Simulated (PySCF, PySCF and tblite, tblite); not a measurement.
**nido-2,3-C2B4H8 (Et for H, site c on C) (C₄H₁₂B₄): a path driven as a shift of bonds, and NMR exchange**

How fast is a shift of bonds in nido-2,3-C2B4H8 (Et for H, site c on C) (C₄H₁₂B₄), and when do the exchanging lines merge?

Computed with tblite 0.8.0 (tight binding) and PySCF 2.14.0 (DFT, with response routines of our own); each step states its level. Atoms count from 0 throughout.

## (1) The molecule as given

20 atoms, charge 0, multiplicity 1; geometry from: force field or distance geometry start.

Bonds of the start (Å): B1–B3 1.82, B1–B4 1.81, B1–H18 1.28, B1–H7 1.18, B2–B3 1.82, B2–B4 1.81, B2–C5 1.52, B2–H19 1.29, B2–H8 1.17, B3–B4 1.73, B3–H18 1.34, B3–H19 1.33, B3–H9 1.17, B4–C5 1.81, B4–H10 1.16, C0–B1 1.52, C0–B4 1.77, C0–C5 1.41, C0–H6 1.08, C11–C12 1.52, C11–H13 1.09, C11–H14 1.09, C12–H15 1.09, C12–H16 1.08 and more.

## (2) GFN2-xTB relaxation, start minimum

Job settings and geometry (Å):

```
{"job": {"xc": "GFN2-xTB", "basis": "xTB", "kind": "relax"}, "charge": 0, "multiplicity": 1}
C     -0.809200    -0.374100     0.871200
B     -1.127100     0.851800     1.709000
B      0.750300     1.150400    -0.320000
B     -0.002000     2.114900     1.029700
B      0.620900     0.538500     1.378400
C      0.125300    -0.230100    -0.178300
H     -1.107400    -1.377500     1.141700
H     -1.710200     0.829500     2.733100
H      1.687800     1.388300    -0.979500
H      0.309500     3.149200     1.476800
H      1.444400     0.069800     2.050000
C      0.618000    -1.465100    -0.888800
C     -0.253200    -1.724800    -2.110400
H      0.589600    -2.337300    -0.236700
H      1.653300    -1.313400    -1.207400
H      0.091600    -2.610700    -2.639700
H     -1.283900    -1.875800    -1.823100
H     -0.207100    -0.882700    -2.799900
H     -1.327800     1.957600     1.088100
H     -0.068100     2.152000    -0.297300
```

Command:

```bash
> OMP_NUM_THREADS=1 python ens_run.py task.json out
```

This one command runs the whole study; its stages follow in the order run.

The log of the run:

```text
step      E/eV     max force
  0    -532.34316    0.374
  1    -532.34982    0.131
  2    -532.35121    0.075
  3    -532.35214    0.056
  4    -532.35245    0.039
  5    -532.35261    0.026
  6    -532.35272    0.027
  7    -532.35280    0.021
  8    -532.35284    0.011
  9    -532.35286    0.008
 10    -532.35288    0.007
 11    -532.35288    0.006
 12    -532.35289    0.005
 13    -532.35290    0.005
 14    -532.35290    0.004
 15    -532.35290    0.004
 16    -532.35291    0.004
 17    -532.35291    0.004
 18    -532.35291    0.003
 19    -532.35291    0.004
 20    -532.35292    0.003
```

The energy fell by 0.010 eV, and the atoms moved 0.01 Å (root mean square).

## (3) Relaxed scan, to the middle

Job settings and geometry (Å):

```
{"job": {"xc": "GFN2-xTB", "basis": "xTB", "coordinate": [["d", [19, 2], 1], ["d", [19, 4], -1]], "kind": "drive"}, "charge": 0, "multiplicity": 1}
C     -0.817923    -0.369189     0.872699
B     -1.122662     0.849782     1.718800
B      0.742967     1.155274    -0.321892
B      0.002121     2.108209     1.040511
B      0.622442     0.540734     1.372651
C      0.130731    -0.227730    -0.174469
H     -1.109422    -1.378372     1.145620
H     -1.716557     0.827050     2.728922
H      1.685171     1.391882    -0.978799
H      0.315912     3.151223     1.475062
H      1.446883     0.070784     2.053448
C      0.621842    -1.460781    -0.888696
C     -0.249810    -1.727210    -2.117588
H      0.587421    -2.334760    -0.230637
H      1.656335    -1.319612    -1.209550
H      0.090241    -2.615515    -2.645985
H     -1.286831    -1.877709    -1.822627
H     -0.206741    -0.880849    -2.800201
H     -1.326953     1.955083     1.081973
H     -0.070317     2.152382    -0.302289
```

The log of the run:

```text
point  coordinate     E/eV
  0     -1.001     -532.31842
  1     -0.857     -532.21671
  2     -0.687     -532.07226
  3     -0.521     -531.96510
  4     -0.361     -531.85736
  5     -0.201     -531.74022
  6     -0.038     -531.61790
```

The highest point is number 6, 16.2 kcal/mol above the first.

## (4) Relaxed scan, from the middle, back

Job settings and geometry (Å):

```
{"job": {"xc": "GFN2-xTB", "basis": "xTB", "coordinate": [["d", [19, 2], 1], ["d", [19, 4], -1]], "kind": "drive"}, "charge": 0, "multiplicity": 1}
C     -0.752533    -0.352940     0.760460
B     -1.126429     0.862501     1.575376
B      1.062821     0.878306    -0.414940
B     -0.107786     2.377387     1.112338
B      0.729366     0.835434     1.188770
C      0.194199    -0.328948    -0.278405
H     -1.035407    -1.345851     1.112592
H     -1.606245     0.718276     2.639352
H      1.757102     1.307050    -1.237020
H      0.107101     3.012873     2.083973
H      1.388560     0.419099     2.064883
C      0.601900    -1.638936    -0.913707
C     -0.277620    -1.868792    -2.145328
H      0.473940    -2.472180    -0.215072
H      1.650203    -1.606936    -1.218908
H      0.009753    -2.785646    -2.656061
H     -1.324640    -1.944158    -1.855411
H     -0.173577    -1.038590    -2.840933
H     -1.436916     1.948990     1.060792
H     -0.155779     3.061997     0.166247
```

The log of the run:

```text
point  coordinate     E/eV
  0     -0.213     -531.75202
  1     -0.347     -531.84937
  2     -0.483     -531.94066
  3     -0.620     -532.02875
  4     -0.770     -532.13761
  5     -0.902     -532.25331
  6     -1.022     -532.32738
  7     -1.139     -532.35144
```

## (5) Relaxed scan, from the middle, on

job is that of step 4.

The log of the run:

```text
point  coordinate     E/eV
  0      0.072     -531.53621
  1      0.218     -531.42645
  2      0.367     -531.31695
  3      0.517     -531.21176
  4      0.669     -531.11826
  5      0.840     -531.07915
  6      1.010     -531.18854
  7      1.145     -531.23366
```

The highest point is number 5, 10.5 kcal/mol above the first.

## (6) Nudged elastic band, leg 1

Job settings and geometry (Å):

```
{"job": {"xc": "GFN2-xTB", "basis": "xTB", "kind": "neb"}, "charge": 0, "multiplicity": 1}
C     -0.819827    -0.365620     0.887428
B     -1.117932     0.860097     1.726694
B      0.730084     1.150239    -0.331928
B     -0.000158     2.113775     1.028683
B      0.623904     0.549731     1.368615
C      0.120341    -0.232238    -0.168286
H     -1.109005    -1.372702     1.170793
H     -1.702996     0.845211     2.742217
H      1.666972     1.381921    -0.998184
H      0.316546     3.160696     1.451571
H      1.454500     0.085978     2.046152
C      0.609086    -1.469311    -0.877196
C     -0.244069    -1.723165    -2.121530
H      0.553988    -2.344386    -0.222071
H      1.650392    -1.338585    -1.180061
H      0.095673    -2.613602    -2.646408
H     -1.287524    -1.863334    -1.844767
H     -0.179990    -0.875518    -2.800763
H     -1.328708     1.960221     1.082842
H     -0.084271     2.146293    -0.314378
```

The log of the run:

```text
image   E - E0 / eV
  0       0.0000
  1       0.4106
  2       1.0418
  3       1.2775
  4       1.1160
  5       1.0813
  6       1.0345
```

The highest point is number 3, 29.5 kcal/mol above the first.

## (7) Saddle search, leg 1

Job settings and geometry (Å):

```
{"job": {"xc": "GFN2-xTB", "basis": "xTB", "kind": "saddle"}, "charge": 0, "multiplicity": 1}
C     -0.698843    -0.538709     0.812497
B     -0.839586     0.770209     1.659804
B      1.236716     0.525799    -0.210843
B     -0.436300     2.429610     1.340687
B      1.016937     1.549977     1.059178
C      0.308270    -0.705572    -0.079110
H     -1.403488    -1.356316     0.964195
H     -1.212161     0.605934     2.767092
H      1.936606     0.627571    -1.151553
H     -0.645268     3.162589     2.241164
H      1.878405     1.964998     1.744286
C      0.416178    -1.960749    -0.907539
C     -0.210615    -1.737064    -2.285834
H     -0.092682    -2.794367    -0.414150
H      1.466941    -2.231379    -1.035281
H     -0.106245    -2.626540    -2.904149
H     -1.270114    -1.507515    -2.186648
H      0.274493    -0.904376    -2.789861
H     -1.519048     1.732950     1.039107
H     -0.100196     2.992951     0.336957
```

The log of the run:

```text
step      E/eV     max force
  0    -531.07548   0.0659
  1    -531.07674   0.0689
  2    -531.07532   0.1211
  3    -531.07652   0.0314
  4    -531.07645   0.0250
  5    -531.07656   0.0177
  6    -531.07666   0.0041
lowest wavenumbers (cm-1): -234.9 55.2 81.0 171.2 202.0 212.3
```

Point group C1; 1 imaginary mode, 235i cm⁻¹, carried by H19, B4, B3. Steps downhill from it reached both ends.

## (8) DFT refinement, start: PBE0-D3(BJ)/def2-SVP

Job settings and geometry (Å):

```
{"job": {"xc": "PBE0", "basis": "def2-SVP", "kind": "refine"}, "charge": 0, "multiplicity": 1}
C     -0.817923    -0.369189     0.872699
B     -1.122662     0.849782     1.718800
B      0.742967     1.155274    -0.321892
B      0.002121     2.108209     1.040511
B      0.622442     0.540734     1.372651
C      0.130731    -0.227730    -0.174469
H     -1.109422    -1.378372     1.145620
H     -1.716557     0.827050     2.728922
H      1.685171     1.391882    -0.978799
H      0.315912     3.151223     1.475062
H      1.446883     0.070784     2.053448
C      0.621842    -1.460781    -0.888696
C     -0.249810    -1.727210    -2.117588
H      0.587421    -2.334760    -0.230637
H      1.656335    -1.319612    -1.209550
H      0.090241    -2.615515    -2.645985
H     -1.286831    -1.877709    -1.822627
H     -0.206741    -0.880849    -2.800201
H     -1.326953     1.955083     1.081973
H     -0.070317     2.152382    -0.302289
```

The log of the run:

```text
step      E/eV     max force
  0     -7035.70779   1.2089
  1     -7035.86488   0.5925
  2     -7035.89400   0.2322
  3     -7035.89427   0.2195
  4     -7035.89951   0.0455
  5     -7035.89916   0.0945
  6     -7035.89977   0.0158
  7     -7035.89976   0.0293
  8     -7035.89984   0.0067
```

Wall time 3.1 min (1 thread of Arm Neoverse V1, shared host); peak memory 0.8 GiB.

The energy fell by 0.192 eV, and the atoms moved 0.08 Å (root mean square).

**DFT refinement, saddle of leg 1: PBE0-D3(BJ)/def2-SVP**

Job settings and geometry (Å):

```
{"job": {"xc": "PBE0", "basis": "def2-SVP", "kind": "refine"}, "charge": 0, "multiplicity": 1}
C     -0.698860    -0.552723     0.854321
B     -0.790269     0.748379     1.725240
B      1.215179     0.502495    -0.209473
B     -0.473316     2.399309     1.356780
B      0.987837     1.592022     1.014193
C      0.285731    -0.724473    -0.058658
H     -1.422614    -1.353808     1.003422
H     -1.110919     0.577384     2.847968
H      1.919471     0.590260    -1.148912
H     -0.654588     3.204457     2.197189
H      1.866349     2.101384     1.608853
C      0.365231    -1.971897    -0.901335
C     -0.154743    -1.698004    -2.313859
H     -0.222643    -2.778038    -0.451967
H      1.404496    -2.304611    -0.964915
H     -0.075627    -2.590538    -2.931393
H     -1.199149    -1.392535    -2.279739
H      0.420107    -0.901077    -2.779716
H     -1.551221     1.691815     1.132636
H     -0.110453     2.860200     0.299364
```

The log of the run:

```text
step      E/eV     max force
  0     -7033.02477   1.3918
  1     -7033.11363   0.8065
  2     -7033.16277   0.7308
  3     -7033.24255   0.7759
  4     -7033.32586   0.7834
  5     -7033.32182   0.8053
  6     -7033.32127   0.8136
  7     -7033.24144   0.8156
  8     -7033.18095   0.8032
  9     -7033.15022   0.7976
 10     -7033.07075   0.7974
 11     -7033.01533   0.6940
 12     -7032.97040   0.6963
 13     -7032.94296   0.5596
 14     -7032.91833   0.5273
 15     -7032.89380   0.4961
 16     -7032.88904   0.3898
 17     -7032.89369   0.3811
 18     -7032.85418   0.5327
 19     -7032.82423   0.6928
 20     -7032.80187   0.9589
 21     -7032.84433   0.3675
 22     -7032.85291   0.4522
 23     -7032.87703   0.6621
 24     -7032.85061   0.9189
```

Wall time 8.9 min (1 thread of Arm Neoverse V1, shared host); peak memory 0.8 GiB.

**What went wrong.** The run ended before it met its thresholds. Numbers from the part that failed are no properties of the molecule.

## (9) Shieldings, start: PBE0/pcSseg-1

Job settings and geometry (Å):

```
{"job": {"kind": "nmr", "xc": "PBE0", "basis": "pcSseg-1", "pop": false}, "charge": 0, "multiplicity": 1}
C     -0.817923    -0.369189     0.872699
B     -1.122662     0.849782     1.718800
B      0.742967     1.155274    -0.321892
B      0.002121     2.108209     1.040511
B      0.622442     0.540734     1.372651
C      0.130731    -0.227730    -0.174469
H     -1.109422    -1.378372     1.145620
H     -1.716557     0.827050     2.728922
H      1.685171     1.391882    -0.978799
H      0.315912     3.151223     1.475062
H      1.446883     0.070784     2.053448
C      0.621842    -1.460781    -0.888696
C     -0.249810    -1.727210    -2.117588
H      0.587421    -2.334760    -0.230637
H      1.656335    -1.319612    -1.209550
H      0.090241    -2.615515    -2.645985
H     -1.286831    -1.877709    -1.822627
H     -0.206741    -0.880849    -2.800201
H     -1.326953     1.955083     1.081973
H     -0.070317     2.152382    -0.302289
```

The log of the run:

```text
coarse grid: 16128 points
cycle   1  E = -258.5962216585  dE =  1.333e+00  |g| = 4.001e-01  |ddm| = 3.903e+00
cycle   2  E = -258.5993175248  dE = -3.096e-03  |g| = 4.079e-01  |ddm| = 9.245e-01
cycle   3  E = -258.6469244369  dE = -4.761e-02  |g| = 5.146e-02  |ddm| = 4.829e-01
cycle   4  E = -258.6473851357  dE = -4.607e-04  |g| = 3.147e-02  |ddm| = 8.791e-02
cycle   5  E = -258.6476396496  dE = -2.545e-04  |g| = 7.565e-03  |ddm| = 3.813e-02
cycle   6  E = -258.6476544552  dE = -1.481e-05  |g| = 1.875e-03  |ddm| = 8.590e-03
cycle   7  E = -258.6476554562  dE = -1.001e-06  |g| = 3.658e-04  |ddm| = 2.528e-03
final grid: 154128 points
cycle   8  E = -258.6857552637  dE = -5.629e-05  |g| = 9.029e-03  |ddm| = 4.864e-02
cycle   9  E = -258.6857476735  dE =  7.590e-06  |g| = 1.059e-02  |ddm| = 2.070e-02
cycle  10  E = -258.6857782034  dE = -3.053e-05  |g| = 1.297e-03  |ddm| = 1.133e-02
cycle  11  E = -258.6857786666  dE = -4.632e-07  |g| = 2.379e-04  |ddm| = 1.604e-03
cycle  12  E = -258.6857786804  dE = -1.381e-08  |g| = 7.739e-05  |ddm| = 3.158e-04
cycle  13  E = -258.6857786821  dE = -1.713e-09  |g| = 2.094e-05  |ddm| = 1.078e-04
cycle  14  E = -258.6857786823  dE = -1.118e-10  |g| = 5.116e-06  |ddm| = 2.766e-05
converged SCF energy = -258.6857786823

GIAO shielding tensors (ppm)
atom      isotropic    diamagn.    paramagn.     s11        s22        s33       span
  0 C       54.354     258.824    -204.470    -28.812     24.842    167.031    195.843
  1 B      109.116     198.768     -89.653     81.029    109.678    136.640     55.611
  2 B      110.615     198.018     -87.403     83.755    113.227    134.862     51.107
  3 B      107.110     200.799     -93.689     92.547     94.940    133.843     41.296
  4 B      158.505     203.972     -45.468    134.825    147.283    193.406     58.581
  5 C       33.023     265.038    -232.015    -53.843    -23.132    176.045    229.888
  6 H       25.203      34.572      -9.368     21.999     26.548     27.063      5.064
  7 H       27.860      29.535      -1.675     24.233     26.333     33.015      8.782
  8 H       28.012      31.677      -3.665     24.181     27.410     32.444      8.262
  9 H       27.791      28.380      -0.589     23.870     25.837     33.667      9.797
 10 H       32.713      31.205       1.508     26.144     27.473     44.521     18.376
 11 C      150.362     246.987     -96.624    134.316    143.457    173.314     38.998
 12 C      167.120     246.903     -79.783    155.932    159.424    186.004     30.072
 13 H       29.420      32.381      -2.961     24.783     29.059     34.417      9.635
 14 H       28.919      31.866      -2.947     24.112     28.786     33.858      9.746
 15 H       30.220      27.817       2.404     26.052     26.529     38.081     12.029
 16 H       30.465      30.590      -0.125     25.605     29.855     35.935     10.330
 17 H       30.200      30.143       0.057     25.515     29.465     35.620     10.104
 18 H       34.525      31.492       3.033     28.415     34.065     41.095     12.680
 19 H       34.475      32.529       1.946     29.234     33.255     40.936     11.702
```

Run time: 29 s. Hardware: 1 thread of Arm Neoverse V1, shared host; peak memory 0.88 GiB.

In short: HOMO -7.43 eV, LUMO -0.10 eV; dipole 1.52 D.

## (10) Shieldings, saddle of leg 1: PBE0/pcSseg-1

Job settings and geometry (Å):

```
{"job": {"kind": "nmr", "xc": "PBE0", "basis": "pcSseg-1", "pop": false}, "charge": 0, "multiplicity": 1}
C     -0.698860    -0.552723     0.854321
B     -0.790269     0.748379     1.725240
B      1.215179     0.502495    -0.209473
B     -0.473316     2.399309     1.356780
B      0.987837     1.592022     1.014193
C      0.285731    -0.724473    -0.058658
H     -1.422614    -1.353808     1.003422
H     -1.110919     0.577384     2.847968
H      1.919471     0.590260    -1.148912
H     -0.654588     3.204457     2.197189
H      1.866349     2.101384     1.608853
C      0.365231    -1.971897    -0.901335
C     -0.154743    -1.698004    -2.313859
H     -0.222643    -2.778038    -0.451967
H      1.404496    -2.304611    -0.964915
H     -0.075627    -2.590538    -2.931393
H     -1.199149    -1.392535    -2.279739
H      0.420107    -0.901077    -2.779716
H     -1.551221     1.691815     1.132636
H     -0.110453     2.860200     0.299364
```

The log of the run:

```text
coarse grid: 16128 points
cycle   1  E = -258.5015771417  dE =  8.486e-01  |g| = 3.855e-01  |ddm| = 3.892e+00
cycle   2  E = -258.5076118219  dE = -6.035e-03  |g| = 3.827e-01  |ddm| = 8.547e-01
cycle   3  E = -258.5485798697  dE = -4.097e-02  |g| = 7.449e-02  |ddm| = 4.668e-01
cycle   4  E = -258.5496664003  dE = -1.087e-03  |g| = 3.930e-02  |ddm| = 1.035e-01
cycle   5  E = -258.5500537714  dE = -3.874e-04  |g| = 9.767e-03  |ddm| = 4.187e-02
cycle   6  E = -258.5500797711  dE = -2.600e-05  |g| = 3.214e-03  |ddm| = 1.340e-02
cycle   7  E = -258.5500828634  dE = -3.092e-06  |g| = 5.555e-04  |ddm| = 3.946e-03
final grid: 154128 points
cycle   8  E = -258.5930005710  dE = -5.126e-05  |g| = 7.864e-03  |ddm| = 4.237e-02
cycle   9  E = -258.5929988265  dE =  1.744e-06  |g| = 8.433e-03  |ddm| = 1.699e-02
cycle  10  E = -258.5930187393  dE = -1.991e-05  |g| = 7.754e-04  |ddm| = 8.933e-03
cycle  11  E = -258.5930189016  dE = -1.623e-07  |g| = 2.638e-04  |ddm| = 1.106e-03
cycle  12  E = -258.5930189202  dE = -1.854e-08  |g| = 6.610e-05  |ddm| = 3.109e-04
cycle  13  E = -258.5930189210  dE = -8.838e-10  |g| = 3.703e-05  |ddm| = 9.932e-05
cycle  14  E = -258.5930189214  dE = -3.747e-10  |g| = 8.530e-06  |ddm| = 4.400e-05
converged SCF energy = -258.5930189214

GIAO shielding tensors (ppm)
atom      isotropic    diamagn.    paramagn.     s11        s22        s33       span
  0 C       -4.000     258.464    -262.464   -127.004    -16.967    131.969    258.973
  1 B       71.261     195.492    -124.230     35.862     56.611    121.311     85.449
  2 B       12.611     194.514    -181.903    -76.796    -11.337    125.966    202.763
  3 B       80.623     196.114    -115.491     59.897     72.428    109.544     49.647
  4 B       26.173     204.328    -178.155    -55.112     15.401    118.231    173.343
  5 C       -8.597     261.570    -270.167   -122.855    -50.448    147.513    270.368
  6 H       23.018      34.057     -11.039     16.625     24.127     28.302     11.677
  7 H       26.367      29.260      -2.893     25.060     25.623     28.419      3.358
  8 H       22.957      32.137      -9.180     13.380     26.871     28.620     15.241
  9 H       26.909      28.262      -1.353     25.374     27.253     28.100      2.726
 10 H       23.517      30.527      -7.010     16.180     26.437     27.934     11.754
 11 C      149.702     247.189     -97.487    134.255    146.999    167.852     33.596
 12 C      169.236     247.314     -78.078    155.955    166.378    185.376     29.421
 13 H       29.334      31.540      -2.206     25.617     28.247     34.137      8.520
 14 H       28.898      30.522      -1.623     26.196     26.872     33.626      7.430
 15 H       30.309      27.426       2.883     26.377     27.307     37.242     10.865
 16 H       30.862      30.703       0.159     26.950     29.585     36.049      9.098
 17 H       30.187      30.414      -0.227     26.204     28.604     35.754      9.550
 18 H       30.627      30.802      -0.175     25.960     32.688     33.233      7.273
 19 H       27.981      29.636      -1.655     25.354     28.530     30.059      4.705
```

It took 28 s on 1 thread of Arm Neoverse V1, shared host; peak memory 0.88 GiB.

In short: HOMO -7.76 eV, LUMO -2.36 eV; dipole 1.51 D.

(Continued in part 2 of 2.)
